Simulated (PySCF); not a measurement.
# ReO4−: NMR shieldings, spin-spin couplings, relativistic core levels, part 3 of 3

PySCF 2.14.0. Atoms count from 0. Earlier steps stand in the parts before.

### 11 Relativistic core levels: PBE/pcJ-1 Re:dyall-v2z, spin-free

The job: settings as JSON, then the geometry in Å.

```
{"job": {"kind": "hxps", "xc": "PBE", "basis": {"default": "pcJ-1", "Re": "dyall-v2z"}, "rel": "sf", "holes": [[1, "4f"], [1, "4d"]]}, "charge": -1, "multiplicity": 1}
O     -0.277241    -1.675729    -1.353901
Re     0.184074    -0.325749    -0.376180
O     -0.123405     1.141283    -1.237856
O     -0.734823    -0.334286     1.088916
O      1.869478    -0.432297    -0.002235
```

Method: PBE/pcJ-1 Re:dyall-v2z core ionisation, delta-SCF with one localised hole, spin-free X2C, Gaussian nuclei, gas phase.

The log of the run:

```text
spin-free SCF
coarse grid: 29656 points
cycle   1  E = -16992.1158938462  dE =  1.970e+00  |g| = 4.630e+00  |ddm| = 2.589e+00
cycle   2  E = -16971.0021200565  dE =  2.111e+01  |g| = 1.425e+01  |ddm| = 1.191e+01
cycle   3  E = -16993.2502770452  dE = -2.225e+01  |g| = 3.475e+00  |ddm| = 9.554e+00
cycle   4  E = -16994.9716369910  dE = -1.721e+00  |g| = 7.681e-01  |ddm| = 1.701e+00
cycle   5  E = -16994.8823413531  dE =  8.930e-02  |g| = 9.092e-01  |ddm| = 6.460e-01
cycle   6  E = -16994.9690998581  dE = -8.676e-02  |g| = 5.223e-01  |ddm| = 5.065e-01
cycle   7  E = -16995.0167148594  dE = -4.762e-02  |g| = 1.506e-01  |ddm| = 3.181e-01
cycle   8  E = -16995.0205434868  dE = -3.829e-03  |g| = 2.953e-02  |ddm| = 9.024e-02
cycle   9  E = -16995.0203660261  dE =  1.775e-04  |g| = 4.194e-02  |ddm| = 3.298e-02
cycle  10  E = -16995.0207050064  dE = -3.390e-04  |g| = 3.691e-03  |ddm| = 2.257e-02
cycle  11  E = -16995.0207070120  dE = -2.006e-06  |g| = 5.893e-04  |ddm| = 1.881e-03
final grid: 60424 points
cycle  12  E = -16995.0209683521  dE = -1.167e-04  |g| = 7.387e-02  |ddm| = 1.854e-03
cycle  13  E = -16995.0209444791  dE =  2.387e-05  |g| = 1.150e-02  |ddm| = 7.024e-03
cycle  14  E = -16995.0204674018  dE =  4.771e-04  |g| = 5.150e-02  |ddm| = 3.155e-02
cycle  15  E = -16995.0209693060  dE = -5.019e-04  |g| = 1.180e-03  |ddm| = 2.581e-02
cycle  16  E = -16995.0209695360  dE = -2.299e-07  |g| = 1.869e-04  |ddm| = 5.332e-04
cycle  17  E = -16995.0209695376  dE = -1.688e-09  |g| = 2.907e-05  |ddm| = 4.876e-05
converged SCF energy = -16995.0209695376
two-component SCF
cycle   1  E = -16995.0209695362  dE = -1.700e+04  |FDS-SDF| = 2.907e-05
cycle   2  E = -16995.0209695337  dE =  2.521e-09  |FDS-SDF| = 1.169e-04
cycle   3  E = -16995.0209695363  dE = -2.590e-09  |FDS-SDF| = 1.602e-05
converged, E = -16995.0209695363

Field gradients (au) and densities at the nuclei (bohr^-3)
atom        Vxx        Vyy        Vzz        centre      nuclear mean
  0 O     -0.1001    -0.1016     0.2017        312.056        312.046
  1 Re    -0.0032    -0.0173     0.0204    1543331.598    1427319.436
  2 O     -0.1006    -0.1014     0.2020        312.056        312.046
  3 O     -0.1010    -0.1012     0.2022        312.056        312.046
  4 O     -0.1004    -0.1013     0.2017        312.056        312.046
without picture change
  1 Re                           0.0247                   3984233.849

Core orbital energies (eV)
atom   shell        mean    spread
  1 Re 1s       -71408.561   0.000
  1 Re 2s       -12376.708   0.000
  1 Re 3s        -2863.270   0.000
  1 Re 4s         -594.655   0.000
  1 Re 5s          -81.531   0.000
  1 Re 2p1/2    -10840.451   0.000
  1 Re 2p3/2    -10840.451   0.000
  1 Re 3p1/2     -2407.667   0.000
  1 Re 3p3/2     -2407.667   0.000
  1 Re 4p1/2      -444.363   0.000
  1 Re 4p3/2      -444.362   0.000
  1 Re 5p1/2       -43.963   0.000
  1 Re 5p3/2       -43.962   0.001
  1 Re 3d3/2     -1872.596   0.000
  1 Re 3d5/2     -1872.595   0.001
  1 Re 4d3/2      -251.085   0.000
  1 Re 4d5/2      -251.079   0.000
  1 Re 4f5/2       -38.744   0.016
  1 Re 4f7/2       -38.735   0.004

hole in 4f7/2 of atom 1
cycle   1  E = -16992.8299208920  dE = -1.699e+04  |FDS-SDF| = 2.992e+00
cycle   2  E = -16988.1967794397  dE =  4.633e+00  |FDS-SDF| = 7.993e+00
cycle   3  E = -16992.5791081585  dE = -4.382e+00  |FDS-SDF| = 2.035e+00
cycle   4  E = -16993.2168411898  dE = -6.377e-01  |FDS-SDF| = 7.351e-01
cycle   5  E = -16993.2842582308  dE = -6.742e-02  |FDS-SDF| = 6.273e-02
cycle   6  E = -16993.2795447098  dE =  4.714e-03  |FDS-SDF| = 1.604e-01
cycle   7  E = -16993.2844070891  dE = -4.862e-03  |FDS-SDF| = 2.524e-02
cycle   8  E = -16993.2845090131  dE = -1.019e-04  |FDS-SDF| = 4.098e-03
cycle   9  E = -16993.2845021738  dE =  6.839e-06  |FDS-SDF| = 6.576e-03
cycle  10  E = -16993.2845085771  dE = -6.403e-06  |FDS-SDF| = 3.108e-03
cycle  11  E = -16993.2845101779  dE = -1.601e-06  |FDS-SDF| = 3.817e-04
cycle  12  E = -16993.2845102877  dE = -1.099e-07  |FDS-SDF| = 1.245e-04
cycle  13  E = -16993.2845102985  dE = -1.080e-08  |FDS-SDF| = 2.145e-04
converged, E = -16993.2845102985
hole in 4d5/2 of atom 1
cycle   1  E = -16984.8944024835  dE = -1.698e+04  |FDS-SDF| = 3.450e+00
cycle   2  E = -16979.8577569913  dE =  5.037e+00  |FDS-SDF| = 8.715e+00
cycle   3  E = -16984.4169322928  dE = -4.559e+00  |FDS-SDF| = 2.379e+00
cycle   4  E = -16985.3892070915  dE = -9.723e-01  |FDS-SDF| = 5.387e-01
cycle   5  E = -16985.4170571835  dE = -2.785e-02  |FDS-SDF| = 2.007e-01
cycle   6  E = -16985.4213660845  dE = -4.309e-03  |FDS-SDF| = 1.298e-01
cycle   7  E = -16985.4242981754  dE = -2.932e-03  |FDS-SDF| = 2.252e-02
cycle   8  E = -16985.4241661599  dE =  1.320e-04  |FDS-SDF| = 3.320e-02
cycle   9  E = -16985.4243616251  dE = -1.955e-04  |FDS-SDF| = 8.534e-03
cycle  10  E = -16985.4243722687  dE = -1.064e-05  |FDS-SDF| = 5.204e-04
cycle  11  E = -16985.4243722878  dE = -1.911e-08  |FDS-SDF| = 7.853e-05
converged, E = -16985.4243722878

Core binding energies (eV)
atom   line    delta-SCF   -orbital   splitting
  1 Re 4f           None      38.74         -
  1 Re 4d        261.139     251.08         -
```

Wall time 44 s (1 thread of Intel Xeon Platinum 8488C, shared host); peak memory 1.2 GiB.

Warnings kept with the result: a core hole did not converge or filled up.

### 12 Relativistic core levels: PBE/pcJ-1 Re:dyall-v2z, non-relativistic

The job: settings as JSON, then the geometry in Å.

```
{"job": {"kind": "hxps", "xc": "PBE", "basis": {"default": "pcJ-1", "Re": "dyall-v2z"}, "rel": "nr", "holes": [[1, "4f"], [1, "4d"]]}, "charge": -1, "multiplicity": 1}
O     -0.277241    -1.675729    -1.353901
Re     0.184074    -0.325749    -0.376180
O     -0.123405     1.141283    -1.237856
O     -0.734823    -0.334286     1.088916
O      1.869478    -0.432297    -0.002235
```

Method: PBE/pcJ-1 Re:dyall-v2z core ionisation, delta-SCF with one localised hole, non-relativistic, Gaussian nuclei, gas phase.

The log of the run:

```text
non-relativistic SCF
coarse grid: 29656 points
cycle   1  E = -16082.3549962529  dE = -2.319e+03  |g| = 3.280e+01  |ddm| = 7.103e+00
cycle   2  E = -16051.6108034053  dE =  3.074e+01  |g| = 2.462e+01  |ddm| = 1.373e+01
cycle   3  E = -15856.2472353502  dE =  1.954e+02  |g| = 4.005e+01  |ddm| = 6.474e+01
cycle   4  E = -16084.5176630872  dE = -2.283e+02  |g| = 6.629e+00  |ddm| = 6.314e+01
cycle   5  E = -16063.6493802248  dE =  2.087e+01  |g| = 1.129e+01  |ddm| = 1.386e+01
cycle   6  E = -16083.6301540497  dE = -1.998e+01  |g| = 4.613e+00  |ddm| = 1.302e+01
cycle   7  E = -16077.7199397087  dE =  5.910e+00  |g| = 6.391e+00  |ddm| = 7.133e+00
cycle   8  E = -16087.2086413472  dE = -9.489e+00  |g| = 2.685e+00  |ddm| = 6.658e+00
cycle   9  E = -16087.4398141269  dE = -2.312e-01  |g| = 2.579e+00  |ddm| = 2.426e+00
cycle  10  E = -16088.6690278520  dE = -1.229e+00  |g| = 4.422e-01  |ddm| = 1.223e+00
cycle  11  E = -16088.6729418213  dE = -3.914e-03  |g| = 4.340e-01  |ddm| = 4.296e-01
cycle  12  E = -16088.6771906603  dE = -4.249e-03  |g| = 4.085e-01  |ddm| = 2.833e-01
cycle  13  E = -16088.7033535620  dE = -2.616e-02  |g| = 1.693e-01  |ddm| = 2.255e-01
cycle  14  E = -16088.7074221267  dE = -4.069e-03  |g| = 8.547e-02  |ddm| = 6.774e-02
cycle  15  E = -16088.7085663826  dE = -1.144e-03  |g| = 3.534e-02  |ddm| = 4.724e-02
cycle  16  E = -16088.7087839948  dE = -2.176e-04  |g| = 8.609e-03  |ddm| = 1.995e-02
cycle  17  E = -16088.7087977295  dE = -1.373e-05  |g| = 2.185e-03  |ddm| = 3.966e-03
cycle  18  E = -16088.7087986285  dE = -8.990e-07  |g| = 3.246e-04  |ddm| = 1.214e-03
final grid: 60424 points
cycle  19  E = -16088.7086686213  dE = -1.925e-08  |g| = 4.009e-03  |ddm| = 1.315e-03
cycle  20  E = -16088.7086594442  dE =  9.177e-06  |g| = 7.146e-03  |ddm| = 4.243e-03
cycle  21  E = -16088.7086628691  dE = -3.425e-06  |g| = 5.703e-03  |ddm| = 6.361e-03
cycle  22  E = -16088.7086686109  dE = -5.742e-06  |g| = 1.604e-03  |ddm| = 3.063e-03
cycle  23  E = -16088.7086690130  dE = -4.021e-07  |g| = 1.564e-04  |ddm| = 6.807e-04
cycle  24  E = -16088.7086690150  dE = -1.994e-09  |g| = 1.571e-05  |ddm| = 5.406e-05
converged SCF energy = -16088.7086690150
two-component SCF
cycle   1  E = -16088.7086690150  dE = -1.609e+04  |FDS-SDF| = 1.571e-05
cycle   2  E = -16088.7086690143  dE =  6.330e-10  |FDS-SDF| = 6.420e-05
converged, E = -16088.7086690143

Field gradients (au) and densities at the nuclei (bohr^-3)
atom        Vxx        Vyy        Vzz        centre      nuclear mean
  0 O     -0.0994    -0.1013     0.2007        309.492        309.479
  1 Re    -0.0022    -0.0145     0.0168     297896.252     296159.135
  2 O     -0.1000    -0.1008     0.2008        309.493        309.480
  3 O     -0.1003    -0.1008     0.2010        309.492        309.479
  4 O     -0.0999    -0.1010     0.2009        309.492        309.479

Core orbital energies (eV)
atom   shell        mean    spread
  1 Re 1s       -65553.571   0.000
  1 Re 2s       -10805.855   0.000
  1 Re 3s        -2476.556   0.000
  1 Re 4s         -498.165   0.000
  1 Re 5s          -64.913   0.000
  1 Re 2p1/2    -10364.652   0.000
  1 Re 2p3/2    -10364.652   0.000
  1 Re 3p1/2     -2271.214   0.000
  1 Re 3p3/2     -2271.214   0.000
  1 Re 4p1/2      -411.773   0.000
  1 Re 4p3/2      -411.773   0.000
  1 Re 5p1/2       -39.711   0.000
  1 Re 5p3/2       -39.710   0.001
  1 Re 3d3/2     -1888.149   0.000
  1 Re 3d5/2     -1888.149   0.000
  1 Re 4d3/2      -254.009   0.000
  1 Re 4d5/2      -254.003   0.000
  1 Re 4f5/2       -47.018   0.008
  1 Re 4f7/2       -47.013   0.004

hole in 4f7/2 of atom 1
cycle   1  E = -16086.1915934937  dE = -1.609e+04  |FDS-SDF| = 3.063e+00
cycle   2  E = -16081.8559983916  dE =  4.336e+00  |FDS-SDF| = 7.753e+00
cycle   3  E = -16085.8912038025  dE = -4.035e+00  |FDS-SDF| = 2.124e+00
cycle   4  E = -16086.6289479218  dE = -7.377e-01  |FDS-SDF| = 5.339e-01
cycle   5  E = -16086.6640706720  dE = -3.512e-02  |FDS-SDF| = 4.780e-02
cycle   6  E = -16086.6555239960  dE =  8.547e-03  |FDS-SDF| = 2.144e-01
cycle   7  E = -16086.6643495984  dE = -8.826e-03  |FDS-SDF| = 1.672e-02
cycle   8  E = -16086.6643739542  dE = -2.436e-05  |FDS-SDF| = 9.889e-03
cycle   9  E = -16086.6643882343  dE = -1.428e-05  |FDS-SDF| = 4.688e-03
cycle  10  E = -16086.6643918999  dE = -3.666e-06  |FDS-SDF| = 9.618e-04
cycle  11  E = -16086.6643919060  dE = -6.101e-09  |FDS-SDF| = 6.348e-05
converged, E = -16086.6643919060
hole in 4d5/2 of atom 1
cycle   1  E = -16078.4779497821  dE = -1.608e+04  |FDS-SDF| = 3.398e+00
cycle   2  E = -16073.8555626270  dE =  4.622e+00  |FDS-SDF| = 8.287e+00
cycle   3  E = -16078.0180390529  dE = -4.162e+00  |FDS-SDF| = 2.372e+00
cycle   4  E = -16078.9766170170  dE = -9.586e-01  |FDS-SDF| = 4.431e-01
cycle   5  E = -16078.9696626178  dE =  6.954e-03  |FDS-SDF| = 4.015e-01
cycle   6  E = -16078.9991840912  dE = -2.952e-02  |FDS-SDF| = 7.823e-02
cycle   7  E = -16078.9992808043  dE = -9.671e-05  |FDS-SDF| = 7.098e-02
cycle   8  E = -16079.0002043240  dE = -9.235e-04  |FDS-SDF| = 1.604e-02
cycle   9  E = -16079.0002375512  dE = -3.323e-05  |FDS-SDF| = 5.771e-03
cycle  10  E = -16079.0002416856  dE = -4.134e-06  |FDS-SDF| = 1.937e-03
cycle  11  E = -16079.0002421000  dE = -4.144e-07  |FDS-SDF| = 1.181e-03
cycle  12  E = -16079.0002423669  dE = -2.669e-07  |FDS-SDF| = 7.172e-05
cycle  13  E = -16079.0002423678  dE = -9.168e-10  |FDS-SDF| = 3.856e-05
converged, E = -16079.0002423678

Core binding energies (eV)
atom   line    delta-SCF   -orbital   splitting
  1 Re 4f         55.627      47.02         -
  1 Re 4d        264.182     254.00         -
```

It took 41 s on 1 thread of Intel Xeon Platinum 8488C, shared host; peak memory 1.1 GiB.

### 13 Shieldings side by side

| run | Re1 | O4 | O0 | O3 | O2 | time |
| --- | --- | --- | --- | --- | --- | --- |
| step 3, PBE/pcJ-1 Re:dyall-v2z, spin–orbit | 3347.7 | -260.0 | -259.8 | -259.9 | -259.7 | 75 s |
| step 6, PBE/pcJ-1 Re:dyall-v2z, non-relativistic | -504.3 | -361.3 | -361.2 | -361.1 | -360.8 | 19 s |
| step 8, PBE/pcJ-1 Re:dyall-v2z, spin-free | -167.4 | -268.4 | -268.3 | -268.3 | -268.1 | 22 s |
| step 9, PBE/pcJ-1 Re:dyall-v2z, spin-free with spin-dependent field terms | 3762.8 | -265.2 | -265.1 | -265.1 | -264.9 | 44 s |

### 14 Results

What follows sums up all 3 parts.

| quantity | value |
| --- | --- |
| point group | Td |
| rotational constants (main isotopes) | 3.96, 3.96, 3.96 GHz |
| energy from spin-orbit coupling (step 3, PBE/pcJ-1 Re:dyall-v2z, spin–orbit) | -13.1589 Eh |
| shieldings (step 3, PBE/pcJ-1 Re:dyall-v2z, spin–orbit) | O0 -259.8, Re1 3347.7, O2 -259.7, O3 -259.9, O4 -260.0 ppm |
| energy from spin-orbit coupling (step 4, PBE/pcJ-1 Re:dyall-v2z, spin–orbit) | -13.1589 Eh |
| largest reduced coupling (step 4, PBE/pcJ-1 Re:dyall-v2z, spin–orbit) | Re1–O2: J = -134.4 Hz, K = 358·10¹⁹ T²/J |
| Re1 4f7/2 binding energy (step 5, PBE/pcJ-1 Re:dyall-v2z, spin–orbit) | 46.8 eV, 4f5/2 49.3 eV |
| Re1 4d5/2 binding energy (step 5, PBE/pcJ-1 Re:dyall-v2z, spin–orbit) | 255.6 eV, 4d3/2 269.1 eV |
| energy from spin-orbit coupling (step 5, PBE/pcJ-1 Re:dyall-v2z, spin–orbit) | -13.1589 Eh |
| shieldings (step 6, PBE/pcJ-1 Re:dyall-v2z, non-relativistic) | O0 -361.2, Re1 -504.3, O2 -360.8, O3 -361.1, O4 -361.3 ppm |
| largest reduced coupling (step 7, PBE/pcJ-1 Re:dyall-v2z, non-relativistic) | Re1–O2: J = -202.6 Hz, K = 539·10¹⁹ T²/J |
| shieldings (step 8, PBE/pcJ-1 Re:dyall-v2z, spin-free) | O0 -268.3, Re1 -167.4, O2 -268.1, O3 -268.3, O4 -268.4 ppm |
| shieldings (step 9, PBE/pcJ-1 Re:dyall-v2z, spin-free with spin-dependent field terms) | O0 -265.1, Re1 3762.8, O2 -264.9, O3 -265.1, O4 -265.2 ppm |
| largest reduced coupling (step 10, PBE/pcJ-1 Re:dyall-v2z, spin-free) | Re1–O2: J = -148.3 Hz, K = 395·10¹⁹ T²/J |
| Re1 4d binding energy (step 11, PBE/pcJ-1 Re:dyall-v2z, spin-free) | 261.1 eV |
| Re1 4f binding energy (step 12, PBE/pcJ-1 Re:dyall-v2z, non-relativistic) | 55.6 eV |
| Re1 4d binding energy (step 12, PBE/pcJ-1 Re:dyall-v2z, non-relativistic) | 264.2 eV |

What this shows: The optimisation took 4 steps and gained 0.212 eV; among the close pairs (by a distance rule), Re1–O3 changed most, from 1.671 to 1.729 Å. Couplings to heavy atoms from non-relativistic runs lack large relativistic terms. Re1 moves most between the runs, by 4267 ppm; the labels say what changes from run to run.
